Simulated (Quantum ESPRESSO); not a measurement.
Crystal: WS.

```xyz
2
Lattice="-2.1565 2.1565 2.4747 2.1565 -2.1565 2.4747 2.1565 2.1565 -2.4747" Properties=species:S:1:pos:R:3 pbc="T T T"
W     0.0000    0.0000    2.4747
S     0.0000    0.0000    0.0000
```

The cell was built by a generator and needn't be a form met in nature.

Base run:

```yaml
Program: Quantum ESPRESSO 7.5
Functional: PBE
Potentials_or_basis: SSSP 1.3 efficiency PBE
Cutoff: 748 eV
Density_cutoff: 5987 eV
k_mesh: 9 × 9 × 9
Occupations: fermi-dirac, width 0.05 eV
Spin: no spin polarisation
Hubbard_terms: W d U = 8 eV
```

Its results: band gap on the k mesh none (metal or under the smearing width); pressure -10.9 GPa.

Task: The run is repeated on the same cell with these changes: hubbard terms from W d U = 8 eV to W d U = 5 eV. What comes out?

Result: Band gap on the k mesh none (metal or under the smearing width); pressure -15.2 GPa.


Not every run made on this cell is shown here.

Run times: of two timed runs behind this (PBE+U single point; inputs of 2 atoms), the shorter needed 98 s of wall time and the longer 1.8 min, on one thread of Arm Neoverse V2. Launch command: `OMP_NUM_THREADS=1 pw.x -in pw.in > pw.out`. The hosts were shared, so the times are rough.
